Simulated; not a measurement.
# HgS: the cost of one run

Method: DFT PBE, scalar-relativistic, plane waves, PAW.

## 1. Starting point

The structure is cubic, space group Pm-3m (No. 221). Conventional cell: a = 3.719 Å, b = 3.719 Å, c = 3.719 Å, α = 90.00°, β = 90.00°, γ = 90.00°. Around Hg (site symmetry m-3m) lie 8 S at 3.22 Å. S (site symmetry m-3m) has 8 Hg at 3.22 Å as nearest neighbours.

As a file:

```
Hg S
1.0
     3.71869    0.00000    0.00000
     0.00000    3.71869    0.00000
     0.00000    0.00000    3.71869
Hg S
1 1
Direct
  0.00000 0.00000 0.00000
  0.50000 0.50000 0.50000
```

Recipe of the guess: species swapped into a database cell of LuCd (Pm-3m, No. 221), with S on the Lu sites and Hg on the Cd sites. Its size is a rough estimate.

## 2. The guess as it stands, on a coarse mesh

File input.yaml:

```yaml
crystal:
  lattice:
    - [3.71868808, 0.0, 0.0]
    - [0.0, 3.71868808, 0.0]
    - [0.0, 0.0, 3.71868808]
  atoms:
    - { symbol: Hg, position: [0.0, 0.0, 0.0] }
    - { symbol: S, position: [0.5, 0.5, 0.5] }
basis:
  ecutwfc: 420
kpoints:
  mp_grid: { grid: [6, 6, 6] }
hamiltonian:
  xc: pbe
scf:
  occupations: { method: gaussian, width: 0.1 }
  lower_state_search: "off"
output:
  forces: true
  stress: true
  eigenvalues: true
```

The run is started by

```
$ dft run input.yaml --threads 1 --pin off --max-ram 2048MiB --backend cpu --events-out ev --progress --plain --runs-dir out
```

**Question.** How long does this run take on 1 thread of Arm Neoverse V1, shared host, and how much memory does it need?

About 1.1 s, with a peak of 0.28 GiB.
